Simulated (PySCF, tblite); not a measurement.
# C5H13Ge2N: geometry, infrared bands and NMR shifts

What infrared bands and NMR shifts should C5H13Ge2N (`C=C=C[CH2][GeH2][NH][GeH2][CH3]`) show?

Computed with tblite 0.8.0 and PySCF 2.14.0, with density-fitted response routines of our own, on a single molecule in the gas phase. Atoms are numbered from 0 throughout.

### Step 1. Starting geometry

21 atoms, charge 0, multiplicity 1; geometry from: force field or distance geometry start.

Bonds of the start (Å): C0–C1 1.30, C1–C2 1.30, C2–C3 1.49, C3–Ge4 1.94, Ge4–N5 1.87, N5–Ge6 1.86, Ge6–C7 1.95, C0–H8 1.08, C0–H9 1.09, C2–H10 1.08, C3–H11 1.11, C3–H12 1.12, Ge4–H13 1.56, Ge4–H14 1.55, N5–H15 1.04, Ge6–H16 1.55, Ge6–H17 1.55, C7–H18 1.11, C7–H19 1.11, C7–H20 1.11.

### Step 2. Geometry optimisation with GFN2-xTB

The job: settings as JSON, then the geometry in Å.

```
{"job": {"kind": "relax", "xc": "GFN2-xTB", "basis": "xTB"}, "charge": 0, "multiplicity": 1}
C      3.976300     1.415700     0.377800
C      3.224000     0.355600     0.265300
C      2.495400    -0.721100     0.174600
C      1.423800    -1.014100     1.170400
Ge    -0.316200    -1.037200     0.314800
N     -0.670300     0.655600    -0.399300
Ge    -2.237100     0.528300    -1.395400
C     -3.757600     0.352000    -0.194400
H      5.000700     1.396000     0.044900
H      3.548200     2.322900     0.803800
H      2.636200    -1.390400    -0.665500
H      1.404300    -0.270200     1.997300
H      1.611000    -2.019500     1.631800
H     -0.301300    -2.087600    -0.834500
H     -1.405200    -1.393900     1.351200
H      0.098400     0.863700    -1.063200
H     -2.409100     1.814300    -2.235900
H     -2.168500    -0.705300    -2.339200
H     -3.682200    -0.597300     0.377500
H     -4.693700     0.339800    -0.789300
H     -3.786000     1.209900     0.510600
```

Started as:

```console
$ OMP_NUM_THREADS=1 python probes_run.py task.json out
```

The driver reads the jobs from task.json and runs them one after another.

The program printed:

```text
step      E/eV     max force
  0    -652.34393    2.172
  1    -652.50688    1.120
  2    -652.67177    1.218
  3    -652.81673    2.328
  4    -653.02522    1.511
  5    -653.21429    0.947
  6    -653.30946    0.853
  7    -653.39053    0.850
  8    -653.45870    0.829
  9    -653.51147    0.482
 10    -653.53808    0.477
 11    -653.56283    0.429
 12    -653.58737    0.521
 13    -653.60520    0.370
 14    -653.61736    0.249
 15    -653.62653    0.217
 16    -653.63768    0.375
 17    -653.64941    0.377
 18    -653.65875    0.270
 19    -653.66413    0.143
 20    -653.66802    0.199
 21    -653.67278    0.250
 22    -653.67895    0.245
 23    -653.68466    0.168
 24    -653.68846    0.137
 25    -653.69113    0.127
 26    -653.69379    0.178
 27    -653.69673    0.198
 28    -653.69962    0.144
 29    -653.70175    0.141
 30    -653.70333    0.099
 31    -653.70500    0.115
 32    -653.70669    0.097
 33    -653.70801    0.103
 34    -653.70902    0.099
 35    -653.70995    0.093
 36    -653.71096    0.097
 37    -653.71196    0.072
 38    -653.71280    0.063
 39    -653.71350    0.058
 40    -653.71414    0.061
 41    -653.71474    0.057
 42    -653.71526    0.046
 43    -653.71573    0.059
 44    -653.71624    0.063
 45    -653.71684    0.071
 46    -653.71741    0.056
 47    -653.71781    0.037
 48    -653.71808    0.039
 49    -653.71836    0.057
 50    -653.71871    0.061
 51    -653.71910    0.045
 52    -653.71945    0.052
 53    -653.71977    0.054
 54    -653.72012    0.061
 55    -653.72047    0.059
 56    -653.72077    0.041
 57    -653.72099    0.033
 58    -653.72121    0.044
 59    -653.72149    0.055
 60    -653.72186    0.060
 61    -653.72223    0.054
 62    -653.72250    0.032
 63    -653.72268    0.029
 64    -653.72283    0.032
 65    -653.72302    0.048
 66    -653.72326    0.061
 67    -653.72351    0.051
 68    -653.72373    0.028
 69    -653.72391    0.031
 70    -653.72410    0.039
 71    -653.72431    0.046
 72    -653.72453    0.035
 73    -653.72474    0.034
 74    -653.72499    0.041
 75    -653.72529    0.060
 76    -653.72566    0.064
 77    -653.72600    0.042
 78    -653.72627    0.044
 79    -653.72657    0.050
 80    -653.72708    0.088
 81    -653.72800    0.124
 82    -653.72934    0.134
 83    -653.73054    0.088
 84    -653.73126    0.061
 85    -653.73189    0.049
 86    -653.73227    0.042
 87    -653.73284    0.045
 88    -653.73367    0.057
 89    -653.73421    0.048
 90    -653.73456    0.054
 91    -653.73492    0.048
 92    -653.73536    0.050
 93    -653.73610    0.059
 94    -653.73657    0.046
 95    -653.73691    0.045
 96    -653.73723    0.043
 97    -653.73767    0.047
 98    -653.73820    0.053
 99    -653.73892    0.055
100    -653.73941    0.040
101    -653.73945    0.065
102    -653.73981    0.039
103    -653.73995    0.030
104    -653.74043    0.036
105    -653.74067    0.045
106    -653.74090    0.027
107    -653.74107    0.025
108    -653.74128    0.035
109    -653.74145    0.037
110    -653.74167    0.036
111    -653.74188    0.033
112    -653.74204    0.022
113    -653.74213    0.022
114    -653.74221    0.021
115    -653.74232    0.022
116    -653.74251    0.033
117    -653.74271    0.030
118    -653.74286    0.026
119    -653.74298    0.019
120    -653.74308    0.020
121    -653.74318    0.024
122    -653.74327    0.026
123    -653.74335    0.021
124    -653.74341    0.017
125    -653.74348    0.021
126    -653.74355    0.018
127    -653.74362    0.013
128    -653.74368    0.013
129    -653.74372    0.013
130    -653.74376    0.014
131    -653.74380    0.013
132    -653.74384    0.013
133    -653.74390    0.019
134    -653.74399    0.027
135    -653.74411    0.028
136    -653.74423    0.020
137    -653.74431    0.013
138    -653.74435    0.018
139    -653.74439    0.019
140    -653.74443    0.015
141    -653.74448    0.011
142    -653.74452    0.009
```

The steps of the relaxation: (not every step is listed)

```tsv
step	energy from step 0 (eV)	largest force (eV/Å)
0	0.0000	2.1724
1	-0.1630	1.1204
2	-0.3278	1.2177
3	-0.4728	2.3278
4	-0.6813	1.5112
5	-0.8704	0.9471
6	-0.9655	0.8533
7	-1.0466	0.8500
8	-1.1148	0.8288
20	-1.3241	0.1985
32	-1.3628	0.0971
44	-1.3723	0.0628
56	-1.3768	0.0413
68	-1.3798	0.0285
80	-1.3832	0.0880
92	-1.3914	0.0503
104	-1.3965	0.0365
116	-1.3986	0.0326
128	-1.3998	0.0130
137	-1.4004	0.0132
138	-1.4004	0.0176
139	-1.4005	0.0189
140	-1.4005	0.0153
141	-1.4005	0.0107
142	-1.4006	0.0092
```

Close pairs (by a distance rule), those that changed most:

```tsv
bond	before (Å)	after (Å)	change (Å)
Ge4–N5	1.871	1.818	-0.053
C3–Ge4	1.939	1.988	+0.049
Ge6–H17	1.555	1.516	-0.039
Ge4–H13	1.557	1.519	-0.038
Ge6–H16	1.546	1.509	-0.037
N5–Ge6	1.861	1.825	-0.036
Ge4–H14	1.545	1.509	-0.036
C3–H12	1.122	1.091	-0.031
```

The final coordinates are the input of the step that follows.

### Step 3. Harmonic vibrations with GFN2-xTB

The job: settings as JSON, then the geometry in Å.

```
{"job": {"kind": "ir", "xc": "GFN2-xTB", "basis": "xTB"}, "charge": 0, "multiplicity": 1}
C      3.633479     1.515134     0.006941
C      3.087843     0.349141     0.144817
C      2.544677    -0.817028     0.319860
C      1.460688    -1.096235     1.312602
Ge    -0.290805    -1.301374     0.393779
N     -0.636031     0.288716    -0.416959
Ge    -2.123230     0.762750    -1.362717
C     -3.701630     0.349465    -0.277282
H      4.515179     1.798915     0.560861
H      3.241448     2.253013    -0.675979
H      2.852837    -1.653545    -0.296924
H      1.381468    -0.273781     2.024408
H      1.690451    -2.006648     1.867425
H     -0.279662    -2.444376    -0.606392
H     -1.440495    -1.567731     1.334934
H      0.204162     0.774652    -0.694753
H     -1.948460     2.234684    -1.642980
H     -2.180488     0.051489    -2.700114
H     -3.811956    -0.726547    -0.164312
H     -4.605941     0.739160    -0.736941
H     -3.602453     0.787089     0.712905
```

The program printed:

```text
mode    cm-1     km/mol
  1      15.5      0.51
  2      20.6      0.02
  3      38.5      0.16
  4      59.7      0.24
  5      81.9      0.39
  6     119.9      0.93
  7     122.7      0.35
  8     179.7      1.67
  9     188.8      1.68
 10     196.4      2.44
 11     294.8      2.49
 12     330.5     93.84
 13     405.1     14.30
 14     415.1     63.13
 15     469.7     21.35
 16     492.7     33.15
 17     521.8     10.53
 18     594.5     34.60
 19     595.8    100.31
 20     607.1     36.39
 21     638.9     18.47
 22     662.7    255.97
 23     681.3    423.95
 24     738.1    252.43
 25     784.0     32.01
 26     800.7     91.53
 27     810.6     84.92
 28     837.9    120.60
 29     842.7    277.22
 30     849.4     38.95
 31     853.4     34.47
 32     972.4     11.80
 33     983.2     12.43
 34    1107.8      6.39
 35    1113.4    124.28
 36    1153.7     22.89
 37    1183.4      6.94
 38    1323.4     10.64
 39    1324.7      8.16
 40    1433.4      5.29
 41    1451.6      4.35
 42    1452.9      0.59
 43    1454.1      0.97
 44    1846.1    238.50
 45    1867.8    426.40
 46    1932.6    582.71
 47    1946.9    552.36
 48    2089.1     81.06
 49    2958.4     41.73
 50    2970.7     23.05
 51    3009.3     27.80
 52    3010.5     29.67
 53    3014.6     19.24
 54    3019.5     27.47
 55    3064.0     29.35
 56    3067.7     22.18
 57    3412.6      1.74
```

The strongest bands and the atoms that carry them (share of the mass-weighted mode):

```tsv
cm⁻¹	km/mol	atoms
663	256.0	H16 35 %, N5 18 %, H17 15 %
681	423.9	H14 50 %
738	252.4	N5 47 %
843	277.2	H14 41 %, H13 37 %
1846	238.5	H13 87 %
1868	426.4	H17 83 %, H16 11 %
1933	582.7	H14 90 %
1947	552.4	H16 88 %
```

### Step 4. Nuclear shieldings: PBE0/pcSseg-1

Settings changed since step 3:

```diff
@@ -1,2 +1,2 @@
-{"job": {"kind": "ir", "xc": "GFN2-xTB", "basis": "xTB"}, "charge": 0, "multiplicity": 1}
+{"job": {"kind": "nmr", "xc": "PBE0", "basis": "pcSseg-1"}, "charge": 0, "multiplicity": 1}
 C      3.633479     1.515134     0.006941
```

Level: GIAO PBE0/pcSseg-1 NMR shielding, non-relativistic, gas phase.

The program printed:

```text
coarse grid: 77992 points
cycle   1  E = -4405.6111124314  dE = -6.179e-01  |g| = 1.312e+00  |ddm| = 4.421e+00
cycle   2  E = -4405.4986469075  dE =  1.125e-01  |g| = 1.444e+00  |ddm| = 1.492e+00
cycle   3  E = -4405.7543017940  dE = -2.557e-01  |g| = 2.328e-01  |ddm| = 1.062e+00
cycle   4  E = -4405.7644738346  dE = -1.017e-02  |g| = 9.089e-02  |ddm| = 2.449e-01
cycle   5  E = -4405.7659943223  dE = -1.520e-03  |g| = 9.994e-03  |ddm| = 7.834e-02
cycle   6  E = -4405.7660172719  dE = -2.295e-05  |g| = 3.257e-03  |ddm| = 1.205e-02
cycle   7  E = -4405.7660196616  dE = -2.390e-06  |g| = 9.713e-04  |ddm| = 3.499e-03
final grid: 162944 points
cycle   8  E = -4405.7660200326  dE =  2.212e-07  |g| = 1.453e-03  |ddm| = 3.155e-03
cycle   9  E = -4405.7660190525  dE =  9.800e-07  |g| = 2.439e-03  |ddm| = 3.435e-03
cycle  10  E = -4405.7660205698  dE = -1.517e-06  |g| = 1.738e-04  |ddm| = 2.104e-03
cycle  11  E = -4405.7660205763  dE = -6.559e-09  |g| = 2.647e-05  |ddm| = 1.561e-04
cycle  12  E = -4405.7660205765  dE = -1.401e-10  |g| = 7.947e-06  |ddm| = 2.703e-05
converged SCF energy = -4405.7660205765

GIAO shielding tensors (ppm)
atom      isotropic    diamagn.    paramagn.     s11        s22        s33       span
  0 C      108.059     261.324    -153.264     22.554    131.215    170.409    147.855
  1 C      -34.144     264.200    -298.344    -68.157    -40.938      6.663     74.820
  2 C       94.094     261.441    -167.346     10.078    109.523    162.683    152.605
  3 C      166.910     253.655     -86.746    159.890    167.943    172.897     13.007
  4 Ge    1411.849    2758.628   -1346.779   1305.272   1383.526   1546.748    241.476
  5 N      277.081     333.873     -56.792    250.347    263.407    317.487     67.140
  6 Ge    1394.311    2756.210   -1361.899   1269.265   1372.331   1541.337    272.072
  7 C      190.567     251.478     -60.911    180.318    194.248    197.134     16.816
  8 H       26.667      25.465       1.202     24.212     25.188     30.602      6.390
  9 H       26.799      34.786      -7.987     23.955     26.010     30.432      6.477
 10 H       26.292      30.083      -3.791     23.313     25.650     29.913      6.600
 11 H       29.837      33.477      -3.640     25.793     28.171     35.545      9.752
 12 H       29.939      31.090      -1.151     24.453     27.791     37.574     13.121
 13 H       26.895      31.725      -4.831     19.975     22.220     38.488     18.514
 14 H       27.022      32.599      -5.577     19.386     23.819     37.860     18.474
 15 H       32.492      40.097      -7.605     19.168     31.352     46.956     27.788
 16 H       27.008      30.385      -3.377     19.693     22.593     38.739     19.047
 17 H       26.767      29.974      -3.207     19.472     22.302     38.528     19.055
 18 H       30.953      31.212      -0.259     25.432     29.835     37.592     12.160
 19 H       31.500      26.891       4.609     26.240     27.495     40.766     14.526
 20 H       31.256      31.737      -0.481     26.205     29.019     38.544     12.339
```

It took 97 s on 1 thread of Arm Neoverse V1, shared host; peak memory 1.2 GiB.

The references, computed at this level on geometries of the same kind, shield at (ppm): ¹H TMS 31.72, ¹³C TMS 186.9, ¹⁵N NH3 267.7, ⁷³Ge GeMe4 1331. Their shielding less the atom's gives the shift. The references are single molecules in the gas phase, so shifts against H2O, NH3, PH3, H3PO4 or CFCl3 are not on the usual liquid scales and can be off by tens of ppm. Atoms listed in one row are averaged.

```tsv
atoms	environment	σ (ppm)	δ (ppm)
C1	central carbon of an allene	-34.1	221.1
C2	terminal carbon of a cumulated C=C=C unit	94.1	92.8
C0	terminal carbon of a cumulated C=C=C unit	108.1	78.9
C3	allylic sp3 CH2 bonded to Ge	166.9	20.0
C7	methyl carbon bonded to Ge	190.6	-3.6
H10	hydrogen on a terminal carbon of a cumulated C=C=C unit	26.29	5.43
H8, H9	hydrogen on a terminal carbon of a cumulated C=C=C unit	26.73	4.98
H16, H17	hydrogen on a germanium bonded to C, N	26.89	4.83
H13, H14	hydrogen on a germanium bonded to C, N	26.96	4.76
H11, H12	hydrogen on an allylic sp3 CH2 bonded to Ge	29.89	1.83
H18, H19, H20	hydrogen on a methyl carbon bonded to Ge	31.24	0.48
H15	hydrogen on a nitrogen bonded to 2 Ge	32.49	-0.77
Ge6	germanium bonded to C, N, 2 H	1394	-63
Ge4	germanium bonded to C, N, 2 H	1412	-81
N5	nitrogen bonded to 2 Ge, H	277.1	-9.4
```

Charges from the same density, by scheme (e):

```tsv
atoms	Mulliken	IAO	Hirshfeld	ESP fit
C0	-0.15	-0.36	-0.12	-0.49
C1	-0.14	0.01	-0.01	0.04
C2	-0.22	-0.19	-0.06	-0.18
C3	-0.42	-0.49	-0.14	-0.28
Ge4	0.62	0.76	0.37	0.46
N5	-0.96	-0.88	-0.35	-0.81
Ge6	0.60	0.78	0.38	0.72
C7	-0.56	-0.69	-0.20	-0.60
```

Mayer bond orders: C0–C1 2.09, C1–C2 1.88, C2–C3 1.04, C3–Ge4 0.93, Ge4–N5 0.89, N5–Ge6 0.86, Ge6–C7 1.00.

The fields below are evaluated on a grid from the run's orbitals.

Frontier orbitals at PBE0/pcSseg-1, with the share of their density that lies nearest to each atom:

```tsv
orbital	energy (eV)	lies on
HOMO	-6.71	N5 54 %; H13, H17 about 9 % each; H15 6 %
LUMO	0.18	C1 28 %; C0 15 %; C2 10 %
```

ELF in a plane through or near 9 of the atoms.

Values, 10 rows by 14 columns:
```
0.00 0.00 0.00 0.00 0.00 0.00 0.00 0.00 0.00 0.00 0.00 0.00 0.00 0.00
0.00 0.00 0.00 0.00 0.00 0.02 0.00 0.00 0.01 0.00 0.00 0.00 0.00 0.00
0.00 0.00 0.00 0.00 0.67 0.99 0.11 0.27 0.95 0.21 0.00 0.00 0.00 0.00
0.00 0.00 0.00 0.04 0.15 0.80 0.78 0.20 0.97 0.06 0.49 0.37 0.00 0.00
0.00 0.00 0.02 0.63 0.66 0.83 0.63 0.17 0.21 0.06 0.99 0.85 0.02 0.00
0.00 0.00 0.01 0.44 0.32 0.40 0.03 0.64 0.77 0.45 0.42 0.91 0.70 0.00
0.00 0.00 0.80 0.53 0.66 0.11 0.35 0.77 0.34 0.26 0.41 0.79 0.47 0.00
0.00 0.00 0.40 0.53 1.00 0.18 0.00 0.00 0.83 1.00 0.27 0.00 0.00 0.00
0.00 0.00 0.00 0.09 0.90 0.02 0.00 0.00 0.88 1.00 0.24 0.00 0.00 0.00
0.00 0.00 0.00 0.00 0.00 0.00 0.00 0.00 0.00 0.00 0.00 0.00 0.00 0.00
```
The map spans 14.5 Å across and 10.3 Å up, centred on the molecule. Atoms in the plane (x, y in Å): C0 (-3.6, -1.6), C1 (-3.1, -0.5), C3 (-1.7, 1.5), N5 (0.7, -0.4), H9 (-3.1, -2.5), H12 (-2.0, 2.5), H16 (2.2, -2.6), H18 (3.8, 0.9), H19 (4.7, -0.6).

On the surface of density 0.002 e/bohr³ the electrostatic potential runs from -0.95 V near N5 to 1.08 V near H15.

### Step 5. Results

| quantity | value |
| --- | --- |
| strongest single infrared mode (GFN2-xTB) | 1933 cm⁻¹, 583 km/mol |
| zero-point energy (GFN2-xTB) | 94.9 kcal/mol |
| ¹³C shifts against TMS (PBE0/pcSseg-1) | 221.1, 92.8, 78.9, 20.0, -3.6 ppm |
| ¹H shifts against TMS (PBE0/pcSseg-1, means over atoms taken as alike) | 5.43, 4.98, 4.83, 4.76, 1.83, 0.48, -0.77 ppm |
| ⁷³Ge shifts against GeMe4 (PBE0/pcSseg-1) | -63, -81 ppm |
| ¹⁵N shifts against NH3 (PBE0/pcSseg-1) | -9.4 ppm |
| surface potential, least and greatest | -0.95 V and 1.08 V |

Relaxing lowered the energy by 1.401 eV in 142 steps; the close pair that moved most is Ge4–N5, from 1.871 to 1.818 Å. No mode is imaginary among the 57: a minimum at this level. The strongest single mode, at 1933 cm⁻¹, moves mainly H14. Unscaled tight-binding wavenumbers are off by several per cent, some by more. Its intensities can rank the bands wrongly. C1 (central carbon of an allene) lies farthest downfield among carbon, at 221.1 ppm; the central sp carbon of an allene is among the most deshielded carbons of hydrocarbons. At PBE0/pcSseg-1: The widest tensor belongs to Ge6: span 272 ppm, with a paramagnetic part of -1362 ppm. Spin-orbit coupling is left out, which matters for shieldings and couplings at and beside the heavy atoms.
